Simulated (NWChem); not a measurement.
Total energies of trans-dichloroethylene (C2H2Cl2)

```
C
C 1 1.3343
H 1 1.0918 2 123.16
H 2 1.0918 1 123.16 3 180.00
Cl 1 1.7357 3 114.86 2 180.00
Cl 2 1.7357 4 114.86 1 180.00
```
Charge 0, spin multiplicity 1.

Program: NWChem. All single points use one geometry, from B3LYP/def2-SVP, a minimum by its harmonic frequencies.

Basis set: cc-pVDZ (74 functions).

```tsv
method	total energy (Ha)
RHF	-995.87899
MP2	-996.41542
B2PLYP	-997.41881
PBE	-997.32158
B3LYP	-997.82586
M06-2X	-997.72668
CCSD(T)	-996.47250
```

Total energies of different functionals aren't comparable as a measure of quality: only differences taken within one method are. 

The correlated methods keep 12 core orbitals frozen. B3LYP has NWChem's definition, with VWN1-RPA local correlation. No row is a measurement; the coupled-cluster row has its own basis-set and correlation limits.
